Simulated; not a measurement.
# CdAs: a trial structure relaxed, part 2 of 4

Where does CdAs go from the start given, GeS type (Pnma, No. 62)?

DFT PBE, scalar-relativistic, plane waves, PAW.

### 3 Coarse relaxation

Edit input.yaml of step 2 so:

```diff
@@ -17,3 +17,3 @@
 kpoints:
-  mp_grid: { grid: [2, 6, 4] }
+  mp_grid: { grid: [2, 4, 4] }
 hamiltonian:
@@ -27 +27,6 @@
   eigenvalues: true
+relax:
+  adjacent_minimum: "off"
+  f_tol: 0.04
+  max_steps: 70
+  cell: { stress_tol: 0.4 }
```

Started as:

```sh
$ dft run input.yaml --threads 1 --pin off --max-ram 2560MiB --backend cpu --events-out ev --progress --plain --runs-dir out
```

Output:

```text
Warning: RAYON_NUM_THREADS=1 ignored (pool sized by the plan → 1); use --threads N
Engine: dft, aarch64-unknown-linux-gnu
Pseudopotentials: kind: paw
Pseudopotential: Cd, paw, valence charge 20, recommended cutoff 420 eV (normal), Cd.paw
Pseudopotential: As, paw, valence charge 15, recommended cutoff 420 eV (normal), As.paw
Functional definition: PBE
  parameter kappa = 0.804
  parameter beta = 0.06672455060314922
  exchange = pbe_x(kappa = kappa, mu = beta*pi^2/3)
  correlation = pbe_c(beta = beta)
Crystal: 8 atoms, lattice volume = 196.255 Å³
Basis set: ecut = 420 eV, 3823 PW (Γ), exchange–correlation on 150×54×64 points (8 copies of the dense FFT grid, shifted against one another)
Bands: 84, of which v1, the nominal top of the filled ones, is band 70 counted from 1 (69 counted from 0)
Symmetry: 8 space group operations
Space group: Pnma (ITA 62), of the structure as read, at distance tolerance 5.8e-5 Å
k-points: 18 of 32
Non-local potential: Cd, projectors of the file, l = 0: 3, l = 1: 2, l = 2: 2, l = 3: 1
Non-local potential: As, projectors of the file, l = 0: 2, l = 1: 2, l = 2: 3, l = 3: 1
PAW form: soft (Blöchl's): semilocal exchange-correlation on the pseudo side does not see the compensation charge
PAW one-centre angular grid: Cd, 590 points (default); XC on 64 Gauss nodes
PAW one-centre angular grid: As, 590 points (default); XC on 64 Gauss nodes
Initial density: superposition of atomic densities (neutral atoms: chi_scale 0, normalization atom), corrected by the library's trained network
Initial wavefunctions: pseudopotential atomic-orbital guess
Functional: x = pbe(κ = 0.804, μ = 0.2195149727645171), c = pbe(β = 0.06672455060314922)
SCF iter   1: F=—  HF=-52439.506514 eV  |F-HF|=—  |Δ(HF+E_count)|=         —  Δρ=1.77e-3  dr2=6.22e-3  ethr=1.77e-3  ⟨swp⟩=5.3  Hψ=4967  notcnv=0  defer=36
preconditioner: auto → Kerker (q_TF=auto, 2.579 Å⁻¹)  [metal: Δε(μ)=0.032 eV  Ē_g=11.008 eV  σ=0.100 eV  W_gap=0.18  n_scr=56 (ndim 8)  ℏωp=21.9 eV  f_vac=0.001  D(μ)=5.14/eV (n_scr^D=30)]
SCF iter   2: F=—  HF=-52439.508361 eV  |F-HF|=—  |Δ(HF+E_count)|=   1.85e-3  Δρ=1.15e-3  dr2=2.77e-3  ethr=4.44e-6  ⟨swp⟩=2.0  Hψ=2280  notcnv=0  defer=52
SCF iter   3: F=—  HF=-52439.508132 eV  |F-HF|=—  |Δ(HF+E_count)|=   2.29e-4  Δρ=2.41e-4  dr2=9.80e-5  ethr=1.98e-6  ⟨swp⟩=2.0  Hψ=1980  notcnv=0  defer=52
SCF iter   4: F=—  HF=-52439.508150 eV  |F-HF|=—  |Δ(HF+E_count)|=   1.78e-5  Δρ=1.24e-4  dr2=3.09e-5  ethr=7.00e-8  ⟨swp⟩=2.1  Hψ=2341  notcnv=0  defer=52
SCF iter   5: F=—  HF=-52439.508153 eV  |F-HF|=—  |Δ(HF+E_count)|=   3.43e-6  Δρ=5.38e-5  dr2=9.47e-6  ethr=2.20e-8  ⟨swp⟩=2.2  Hψ=1920  notcnv=0  defer=52
SCF iter   6: F=—  HF=-52439.508153 eV  |F-HF|=—  |Δ(HF+E_count)|=   3.19e-8  Δρ=1.98e-5  dr2=1.19e-6  ethr=6.77e-9  ⟨swp⟩=2.0  Hψ=2340  notcnv=0  defer=52
SCF iter   7: F=—  HF=-52439.508153 eV  |F-HF|=—  |Δ(HF+E_count)|=   2.39e-8  Δρ=9.37e-6  dr2=2.33e-7  ethr=8.51e-10  ⟨swp⟩=2.0  Hψ=2556  notcnv=0  defer=52
SCF iter   8: F=-52439.508153 eV  HF=-52439.508153 eV  |F-HF|=1.67e-9  |Δ(HF+E_count)|=   1.24e-8  Δρ=2.83e-6  dr2=2.09e-8  ethr=7.14e-11  ⟨swp⟩=9.2  Hψ=6233  notcnv=0
SCF 1 converged in 8 iterations: F = -52439.508153 eV  dr2 = 2.09e-8
relax step   1: F+E_penalty+E_count = -52439.50815344 eV  Δ(F+E_penalty+E_count) = +0.000e0 eV  max|allowed force component| = 7.883e-1 eV/Å  Δτ_max = 0.0000 Å  P = +0.871 GPa  Ω = 196.255 Å³  (8 SCF iters, dr2 threshold 1.00e-7 eV, accepted)
Crystal: 8 atoms, lattice volume = 184.382 Å³
Basis set: ecut = 420 eV, 3615 PW (Γ), exchange–correlation on 150×54×64 points (8 copies of the dense FFT grid, shifted against one another)
Initial density: handed on by an earlier stage of this run
Initial wavefunctions: those handed on with the density
iter 1 solved again at ethr=1.43e-4 eV; its pass at ethr=3.10e-3 eV (dr2=2.00e-1 eV) is discarded
SCF iter   1: F=—  HF=-52440.529857 eV  |F-HF|=—  |Δ(HF+E_count)|=         —  Δρ=1.11e-2  dr2=2.04e-1  ethr=1.43e-4  ⟨swp⟩=1.7  Hψ=6505  notcnv=0
preconditioner: auto → Kerker (q_TF=auto, 2.606 Å⁻¹)  [metal: Δε(μ)=0.036 eV  Ē_g=11.149 eV  σ=0.100 eV  W_gap=0.20  n_scr=56 (ndim 8)  ℏωp=22.6 eV  f_vac=0.004  D(μ)=4.75/eV (n_scr^D=26)]
SCF iter   2: F=—  HF=-52440.483044 eV  |F-HF|=—  |Δ(HF+E_count)|=   4.68e-2  Δρ=5.99e-3  dr2=6.33e-2  ethr=1.43e-4  ⟨swp⟩=2.1  Hψ=1807  notcnv=0
SCF iter   3: F=—  HF=-52440.468814 eV  |F-HF|=—  |Δ(HF+E_count)|=   1.42e-2  Δρ=1.08e-3  dr2=2.41e-3  ethr=4.52e-5  ⟨swp⟩=2.0  Hψ=2733  notcnv=0
SCF iter   4: F=—  HF=-52440.468368 eV  |F-HF|=—  |Δ(HF+E_count)|=   4.46e-4  Δρ=5.03e-4  dr2=6.13e-4  ethr=1.72e-6  ⟨swp⟩=2.0  Hψ=2488  notcnv=0
SCF iter   5: F=—  HF=-52440.468395 eV  |F-HF|=—  |Δ(HF+E_count)|=   2.65e-5  Δρ=2.12e-4  dr2=1.68e-4  ethr=4.38e-7  ⟨swp⟩=2.0  Hψ=2307  notcnv=0
SCF iter   6: F=—  HF=-52440.468380 eV  |F-HF|=—  |Δ(HF+E_count)|=   1.54e-5  Δρ=8.36e-5  dr2=2.55e-5  ethr=1.20e-7  ⟨swp⟩=2.0  Hψ=2053  notcnv=0
SCF iter   7: F=—  HF=-52440.468375 eV  |F-HF|=—  |Δ(HF+E_count)|=   4.18e-6  Δρ=2.53e-5  dr2=2.01e-6  ethr=1.82e-8  ⟨swp⟩=3.0  Hψ=2793  notcnv=0
SCF iter   8: F=-52440.468375 eV  HF=-52440.468375 eV  |F-HF|=8.68e-8  |Δ(HF+E_count)|=   1.03e-8  Δρ=8.08e-6  dr2=3.33e-7  ethr=5.71e-10  ⟨swp⟩=5.4  Hψ=5305  notcnv=0
SCF 2 converged in 8 iterations: F = -52440.468375 eV  dr2 = 3.33e-7
relax step   2: F+E_penalty+E_count = -52440.46837523 eV  Δ(F+E_penalty+E_count) = -9.602e-1 eV  max|allowed force component| = 6.099e-1 eV/Å  Δτ_max = 0.1947 Å  P = -0.428 GPa  Ω = 184.382 Å³  energy of the carried Pulay correction = +3.273e-3 eV  (8 SCF iters, dr2 threshold 8.00e-7 eV, accepted)
Crystal: 8 atoms, lattice volume = 174.483 Å³
Basis set: ecut = 420 eV, 3397 PW (Γ), exchange–correlation on 150×54×64 points (8 copies of the dense FFT grid, shifted against one another)
iter 1 solved again at ethr=1.18e-4 eV; its pass at ethr=3.10e-3 eV (dr2=1.66e-1 eV) is discarded
SCF iter   1: F=—  HF=-52440.989834 eV  |F-HF|=—  |Δ(HF+E_count)|=         —  Δρ=1.09e-2  dr2=1.67e-1  ethr=1.18e-4  ⟨swp⟩=1.7  Hψ=6525  notcnv=0
preconditioner: auto → Kerker (q_TF=auto, 2.630 Å⁻¹)  [metal: Δε(μ)=0.035 eV  Ē_g=11.332 eV  σ=0.100 eV  W_gap=0.20  n_scr=56 (ndim 8)  ℏωp=23.2 eV  f_vac=0.004  D(μ)=5.20/eV (n_scr^D=42)]
SCF iter   2: F=—  HF=-52440.951914 eV  |F-HF|=—  |Δ(HF+E_count)|=   3.79e-2  Δρ=6.22e-3  dr2=5.64e-2  ethr=1.18e-4  ⟨swp⟩=2.0  Hψ=1738  notcnv=0
SCF iter   3: F=—  HF=-52440.939279 eV  |F-HF|=—  |Δ(HF+E_count)|=   1.26e-2  Δρ=1.01e-3  dr2=1.83e-3  ethr=4.03e-5  ⟨swp⟩=2.0  Hψ=2732  notcnv=0
SCF iter   4: F=—  HF=-52440.939299 eV  |F-HF|=—  |Δ(HF+E_count)|=   2.00e-5  Δρ=4.63e-4  dr2=5.30e-4  ethr=1.31e-6  ⟨swp⟩=2.0  Hψ=2482  notcnv=0
SCF iter   5: F=—  HF=-52440.939194 eV  |F-HF|=—  |Δ(HF+E_count)|=   1.05e-4  Δρ=1.53e-4  dr2=7.06e-5  ethr=3.79e-7  ⟨swp⟩=2.0  Hψ=2484  notcnv=0
SCF iter   6: F=—  HF=-52440.939201 eV  |F-HF|=—  |Δ(HF+E_count)|=   7.10e-6  Δρ=4.87e-5  dr2=4.44e-6  ethr=5.04e-8  ⟨swp⟩=2.0  Hψ=2124  notcnv=0
SCF iter   7: F=—  HF=-52440.939202 eV  |F-HF|=—  |Δ(HF+E_count)|=   3.66e-7  Δρ=1.89e-5  dr2=8.62e-7  ethr=5.71e-10  ⟨swp⟩=5.9  Hψ=6578  notcnv=0
SCF iter   8: F=-52440.939202 eV  HF=-52440.939202 eV  |F-HF|=6.61e-8  |Δ(HF+E_count)|=   6.85e-8  Δρ=9.84e-6  dr2=1.73e-7  ethr=5.71e-10  ⟨swp⟩=4.2  Hψ=4767  notcnv=0
SCF 3 converged in 8 iterations: F = -52440.939202 eV  dr2 = 1.73e-7
relax step   3: F+E_penalty+E_count = -52440.93920174 eV  Δ(F+E_penalty+E_count) = -4.708e-1 eV  max|allowed force component| = 4.930e-1 eV/Å  Δτ_max = 0.1950 Å  P = +1.299 GPa  Ω = 174.483 Å³  energy of the carried Pulay correction = +6.163e-3 eV  (8 SCF iters, dr2 threshold 8.00e-7 eV, accepted)
[... from here on, the SCF cycles and remarks between the steps are left out ...]
relax step   4: F+E_penalty+E_count = -52441.27932417 eV  Δ(F+E_penalty+E_count) = -3.401e-1 eV  max|allowed force component| = 3.474e-1 eV/Å  Δτ_max = 0.1955 Å  P = +1.059 GPa  Ω = 175.591 Å³  energy of the carried Pulay correction = +5.831e-3 eV  (7 SCF iters, dr2 threshold 8.00e-7 eV, accepted)
relax step   5: F+E_penalty+E_count = -52441.52099147 eV  Δ(F+E_penalty+E_count) = -2.417e-1 eV  max|allowed force component| = 3.913e-1 eV/Å  Δτ_max = 0.1965 Å  P = -0.506 GPa  Ω = 181.153 Å³  energy of the carried Pulay correction = +4.199e-3 eV  (7 SCF iters, dr2 threshold 8.00e-7 eV, accepted)
relax step   6: F+E_penalty+E_count = -52441.66191991 eV  Δ(F+E_penalty+E_count) = -1.409e-1 eV  max|allowed force component| = 1.359e-1 eV/Å  Δτ_max = 0.2000 Å  P = -0.080 GPa  Ω = 179.488 Å³  energy of the carried Pulay correction = +4.682e-3 eV  (7 SCF iters, dr2 threshold 8.00e-7 eV, accepted)
relax step   7: F+E_penalty+E_count = -52441.67200201 eV  Δ(F+E_penalty+E_count) = -1.008e-2 eV  max|allowed force component| = 3.089e-2 eV/Å  Δτ_max = 0.1156 Å  P = -0.105 GPa  Ω = 180.285 Å³  energy of the carried Pulay correction = +4.450e-3 eV  (7 SCF iters, dr2 threshold 8.00e-7 eV, accepted)
relax step   8: F+E_penalty+E_count = -52441.68528272 eV  Δ(F+E_penalty+E_count) = -1.328e-2 eV  max|allowed force component| = 5.380e-2 eV/Å  Δτ_max = 0.0606 Å  P = +0.113 GPa  Ω = 179.697 Å³  energy of the carried Pulay correction = +4.621e-3 eV  (7 SCF iters, dr2 threshold 8.00e-7 eV, accepted)
relax step   9: F+E_penalty+E_count = -52441.69745877 eV  Δ(F+E_penalty+E_count) = -1.218e-2 eV  max|allowed force component| = 2.283e-2 eV/Å  Δτ_max = 0.1148 Å  P = -0.042 GPa  Ω = 180.394 Å³  energy of the carried Pulay correction = +4.419e-3 eV  (8 SCF iters, dr2 threshold 1.81e-7 eV, accepted)
relax step  10: F+E_penalty+E_count = -52441.69271081 eV  Δ(F+E_penalty+E_count) = +4.748e-3 eV  max|allowed force component| = 8.256e-2 eV/Å  Δτ_max = 0.1953 Å  P = -0.233 GPa  Ω = 181.177 Å³  energy of the carried Pulay correction = +4.192e-3 eV  (8 SCF iters, dr2 threshold 4.14e-7 eV, rejected (line search))
relax step  11: F+E_penalty+E_count = -52441.70497775 eV  Δ(F+E_penalty+E_count) = -7.519e-3 eV  max|allowed force component| = 1.065e-2 eV/Å  Δτ_max = 0.0894 Å  P = -0.004 GPa  Ω = 180.370 Å³  energy of the carried Pulay correction = +4.426e-3 eV  (10 SCF iters, accepted)
Basis set: ecut = 420 eV, 3519 PW (Γ), exchange–correlation on 160×54×60 points (8 copies of the dense FFT grid, shifted against one another)
Initial wavefunctions: pseudopotential atomic-orbital guess (no wavefunctions were taken with the density)
iter 1 solved again at ethr=1.86e-8 eV; its pass at ethr=3.10e-3 eV (dr2=2.61e-5 eV) is discarded
SCF iter   1: F=—  HF=-52441.701593 eV  |F-HF|=—  |Δ(HF+E_count)|=         —  Δρ=1.90e-4  dr2=9.64e-6  ethr=1.86e-8  ⟨swp⟩=3.0  Hψ=8585  notcnv=0
preconditioner: auto → Kerker (q_TF=auto, 2.615 Å⁻¹)  [metal: Δε(μ)=0.025 eV  Ē_g=11.376 eV  σ=0.100 eV  W_gap=0.14  n_scr=56 (ndim 8)  ℏωp=22.8 eV  f_vac=0.007  D(μ)=3.10/eV (n_scr^D=18)]
SCF iter   2: F=—  HF=-52441.701620 eV  |F-HF|=—  |Δ(HF+E_count)|=   2.69e-5  Δρ=9.69e-5  dr2=2.83e-6  ethr=6.89e-9  ⟨swp⟩=2.0  Hψ=2528  notcnv=0
SCF iter   3: F=—  HF=-52441.701624 eV  |F-HF|=—  |Δ(HF+E_count)|=   4.68e-6  Δρ=2.50e-5  dr2=2.69e-7  ethr=2.02e-9  ⟨swp⟩=2.1  Hψ=2037  notcnv=0
SCF iter   4: F=—  HF=-52441.701625 eV  |F-HF|=—  |Δ(HF+E_count)|=   2.49e-7  Δρ=3.44e-6  dr2=1.25e-8  ethr=1.92e-10  ⟨swp⟩=2.0  Hψ=2464  notcnv=0
SCF iter   5: F=-52441.701625 eV  HF=-52441.701625 eV  |F-HF|=1.82e-10  |Δ(HF+E_count)|=   3.99e-9  Δρ=1.47e-6  dr2=2.70e-9  ethr=3.66e-12  ⟨swp⟩=4.4  Hψ=5076  notcnv=0
SCF 12 converged in 5 iterations: F = -52441.701625 eV  dr2 = 2.70e-9
relax step  12: F+E_penalty+E_count = -52441.70162474 eV  Δ(F+E_penalty+E_count) = +3.353e-3 eV  max|allowed force component| = 1.065e-2 eV/Å  Δτ_max = 0.0000 Å  P = -0.014 GPa  Ω = 180.370 Å³  stress off target by 4.46e-2 GPa  SCF on the basis re-selected at this cell (its energy is not comparable with the rows above)  (5 SCF iters)
basis re-selected at this cell: Δ(F+E_penalty+E_count) = +3.353e-3 eV, ΔP = -0.009 GPa vs the last step (what re-selecting the basis moved, of the pressure what is left beyond the Pulay correction that the steps carried, after the strain that the cell walked since its last selection, with what the two solves' SCF thresholds leave and, on support functions, any second-order correction that the steps lacked; it is no measure of the basis error at this ecutwfc). The dense FFT grid was sized anew with the basis: this SCF ran on 80×27×30 points, the steps before it on 75×27×32, so part of this shift can come from that change (see relax.cell in the input reference). This SCF's stress stands 4.46e-2 GPa from its target on what of the cell is left free (relax.cell.stress_tol is 4.00e-1 GPa) and its largest allowed force component is 1.07e-2 eV/Å (relax.f_tol is 4.00e-2 eV/Å): within both
SCF converged after 5 iterations
Free energy (F): -52441.701625 eV
Harris-Foulkes:  -52441.701625 eV  (|F-HF|=1.82e-10)
Internal energy: -52441.686133 eV  (E = F + TS)
E sigma→0 (E₀):  -52441.693879 eV
Entropy (-TS):   -0.015492 eV (-1.936 meV/atom)
Fermi energy:    11.312039 eV
--- Per-component energies (eV) ---
  E_band       = -2650.474155
  E_kinetic    = 2426.391555
  E_local      = -19265.014897  (includes V_loc(G=0)·N_el)
  E_nonlocal   = -2552.825121
  E_hartree    = 9583.766785
  E_xc         = -1023.102530
  E_vxc        = -1202.630072  (∫ρ·V_xc dr)
  E_paw        = -23668.392523  (= ΣΔE_a)
  E_vpaw       = -1223.934269  (= ΣTr[D̂ρ^β])
  E_aug_tail   = 0.000081  (compensation charges beyond the density's cutoff)
  E_ewald      = -17942.509481
  E_smearing   = -0.015492  (= −TS)
  E_closure    = 0.000000  (closes the sum)
  Σ components = -52441.701625   (vs F -52441.701625, Δ=0.00e0)
--- Forces (eV/Å), atoms counted from 1 ---
  atom   1  Cd     0.00204736    -0.00000000     0.01065219
  atom   2  Cd    -0.00204736     0.00000000    -0.01065219
  atom   3  Cd    -0.00204736    -0.00000000     0.01065219
  atom   4  Cd     0.00204736     0.00000000    -0.01065219
  atom   5  As    -0.00118462    -0.00000000     0.00529587
  atom   6  As     0.00118462     0.00000000    -0.00529587
  atom   7  As     0.00118462    -0.00000000     0.00529587
  atom   8  As    -0.00118462     0.00000000    -0.00529587
  max |Σ_I F_I| component: 3.47e-18 eV/Å
--- Stress (GPa, compression-positive) ---
       -0.019626      -0.000000      -0.000000
       -0.000000       0.023210       0.000000
       -0.000000       0.000000      -0.044646
  P = ⅓ Tr σ = -0.0137 GPa (-0.137 kbar)
--- Band table (eV; the first three rows and the last of 18) ---
  k-point 0: bands = ["-91.1900", "-91.1900", "-91.1900", "-91.1900", "-52.2544", "-52.2543", "-52.2542", "-52.2541", "-52.2454", "-52.2452", "-52.2452", "-52.2450", "-52.2350", "-52.2346", "-52.2346", "-52.2342", "-24.1253", "-24.1250", "-24.1249", "-24.1246", "-24.1222", "-24.1219", "-24.1219", "-24.1217", "-24.1126", "-24.1119", "-24.1119", "-24.1112", "-24.1080", "-24.1075", "-24.1075", "-24.1075", "-24.1030", "-24.1021", "-24.1020", "-24.1012", "-0.6724", "-0.0406", "-0.0139", "0.3053", "2.7164", "2.7607", "2.7688", "2.8140", "2.8220", "2.8354", "2.8503", "2.8522", "2.8601", "2.8625", "2.8656", "2.8948", "2.9039", "2.9486", "2.9545", "2.9736", "2.9785", "3.0834", "3.0873", "4.1658", "6.9952", "8.8537", "8.9548", "9.1387", "10.0526", "10.0663", "10.0743", "10.6219", "10.9081", "10.9208", "11.1195", "11.5403", "11.8322", "12.5062", "13.6784", "13.6993", "16.3535", "17.2332", "17.2696", "18.0376", "18.1815", "19.1443", "19.6294", "20.0145"]
  k-point 1: bands = ["-91.1900", "-91.1900", "-91.1900", "-91.1900", "-52.2544", "-52.2543", "-52.2542", "-52.2541", "-52.2455", "-52.2454", "-52.2453", "-52.2452", "-52.2349", "-52.2346", "-52.2346", "-52.2343", "-24.1250", "-24.1248", "-24.1248", "-24.1245", "-24.1219", "-24.1217", "-24.1217", "-24.1216", "-24.1124", "-24.1119", "-24.1118", "-24.1114", "-24.1075", "-24.1072", "-24.1072", "-24.1072", "-24.1028", "-24.1022", "-24.1021", "-24.1015", "-0.2782", "0.2986", "0.3233", "0.4886", "2.7104", "2.7244", "2.7396", "2.7437", "2.7441", "2.7523", "2.7549", "2.7753", "2.7771", "2.7954", "2.8368", "2.9167", "2.9250", "2.9863", "2.9916", "2.9937", "3.0097", "3.0136", "3.0585", "3.8139", "6.9695", "6.9980", "7.2803", "7.6022", "8.7397", "10.7625", "10.7952", "11.2811", "11.3350", "11.5355", "11.5516", "12.2835", "13.1065", "14.9961", "15.0101", "15.1877", "16.0267", "16.0501", "17.3987", "17.9219", "17.9594", "18.3474", "18.3596", "18.4101"]
  k-point 2: bands = ["-91.1900", "-91.1900", "-91.1900", "-91.1900", "-52.2543", "-52.2543", "-52.2542", "-52.2542", "-52.2455", "-52.2455", "-52.2455", "-52.2455", "-52.2346", "-52.2346", "-52.2346", "-52.2346", "-24.1247", "-24.1247", "-24.1246", "-24.1246", "-24.1216", "-24.1216", "-24.1216", "-24.1216", "-24.1119", "-24.1119", "-24.1119", "-24.1119", "-24.1070", "-24.1070", "-24.1068", "-24.1068", "-24.1022", "-24.1022", "-24.1022", "-24.1022", "0.4747", "0.4747", "0.7733", "0.7733", "2.6068", "2.6068", "2.6452", "2.6452", "2.6816", "2.6816", "2.7036", "2.7036", "2.7151", "2.7151", "2.8591", "2.8591", "2.9908", "2.9908", "2.9942", "2.9942", "3.0270", "3.0270", "3.0960", "3.0960", "5.8833", "5.8833", "7.0580", "7.0580", "9.1102", "9.1102", "12.1595", "12.1595", "12.1959", "12.1959", "12.4112", "12.4112", "14.5411", "14.5411", "15.3626", "15.3626", "16.2096", "16.2096", "16.7031", "16.7031", "17.5887", "17.5887", "17.6801", "17.6801"]
  k-point 17: bands = ["-91.1900", "-91.1900", "-91.1900", "-91.1900", "-52.2552", "-52.2552", "-52.2552", "-52.2552", "-52.2454", "-52.2454", "-52.2454", "-52.2454", "-52.2345", "-52.2345", "-52.2345", "-52.2345", "-24.1256", "-24.1256", "-24.1256", "-24.1256", "-24.1195", "-24.1195", "-24.1195", "-24.1195", "-24.1124", "-24.1124", "-24.1124", "-24.1124", "-24.1070", "-24.1070", "-24.1070", "-24.1070", "-24.1022", "-24.1022", "-24.1022", "-24.1022", "0.4361", "0.4361", "0.4361", "0.4361", "2.7759", "2.7759", "2.7759", "2.7759", "2.8535", "2.8535", "2.8535", "2.8535", "3.0116", "3.0116", "3.0116", "3.0116", "3.0784", "3.0784", "3.0784", "3.0784", "4.1108", "4.1108", "4.1108", "4.1108", "7.3012", "7.3012", "7.3012", "7.3012", "8.5887", "8.5887", "8.5887", "8.5887", "8.9947", "8.9947", "8.9947", "8.9947", "12.5600", "12.5600", "12.5600", "12.5600", "16.9538", "16.9538", "16.9538", "16.9538", "19.7118", "19.7118", "19.7118", "19.7118"]
--- Relaxed structure (11 steps of the walk, 10 accepted, 1 SCFs on fresh bases) ---
  F+E_penalty+E_count = -52441.70162474 eV   max|allowed force component| = 1.065e-2 eV/Å   (the final SCF, on the basis selected at the relaxed cell)
  cell:  # Å, volume = 180.3702 Å³
    - [11.406198551725167, 1.8463886032770654e-32, -1.4697620722603506e-33]
    - [6.45528582554728e-33, 3.837501563128003, -2.315778707441028e-17]
    - [-6.053617730578813e-34, -2.7281776553799493e-17, 4.120739684397307]
  atoms:
    - { symbol: Cd, position: [0.1264274509417114, 0.25, 0.24594491809399124] }
    - { symbol: Cd, position: [0.8735725490582887, 0.7500000000000001, 0.7540550819060088] }
    - { symbol: Cd, position: [0.3735725490582886, 0.7500000000000001, 0.7459449180939912] }
    - { symbol: Cd, position: [0.6264274509417114, 0.25, 0.25405508190600873] }
    - { symbol: As, position: [0.876173893555274, 0.25, 0.2535275077599981] }
    - { symbol: As, position: [0.12382610644472612, 0.7500000000000001, 0.746472492240002] }
    - { symbol: As, position: [0.6238261064447262, 0.7500000000000001, -0.24647249224000203] }
    - { symbol: As, position: [0.37617389355527386, 0.25, 1.2464724922400026] }
```

Run time: 5.8 min. Hardware: 1 thread of Arm Neoverse V1, shared host; peak memory 0.56 GiB.

The steps of the relaxation:

| step | energy from step 1 (eV/cell) | largest force component (eV/Å) | pressure (GPa) | volume (Å³) |
| --- | --- | --- | --- | --- |
| 1 | 0.0000 | 0.7883 | 0.87 | 196.25 |
| 2 | -0.9602 | 0.6099 | -0.43 | 184.38 |
| 3 | -1.4310 | 0.4930 | 1.30 | 174.48 |
| 4 | -1.7712 | 0.3474 | 1.06 | 175.59 |
| 5 | -2.0128 | 0.3913 | -0.51 | 181.15 |
| 6 | -2.1538 | 0.1359 | -0.08 | 179.49 |
| 7 | -2.1638 | 0.0309 | -0.11 | 180.29 |
| 8 | -2.1771 | 0.0538 | 0.11 | 179.70 |
| 9 | -2.1893 | 0.0228 | -0.04 | 180.39 |
| 10 | -2.1846 | 0.0826 | -0.23 | 181.18 |
| 11 | -2.1968 | 0.0107 | 0.00 | 180.37 |
| 12 | -2.1935 | 0.0107 | -0.01 | 180.37 |

Step 1 is the start. Step 12 repeats the geometry before it on a plane-wave basis chosen anew for that cell, so its energy need not be comparable with the rows above. Step 10 was tried and not accepted.

|  | before | after | change |
| --- | --- | --- | --- |
| a (Å) | 11.087 | 11.406 | +2.9 % |
| b (Å) | 3.876 | 3.838 | -1.0 % |
| c (Å) | 4.567 | 4.121 | -9.8 % |
| volume (Å³/atom) | 24.53 | 22.55 | -8.1 % |
| shortest distance (Å) | 2.609 | 2.814 | +7.9 % |
| space group (0.01 Å) | Pnma | Pnma | same |

Forces and stress were held to the start's 8 operations: a distortion of lower symmetry was not tested.

(Part 2 of 4 ends here.)
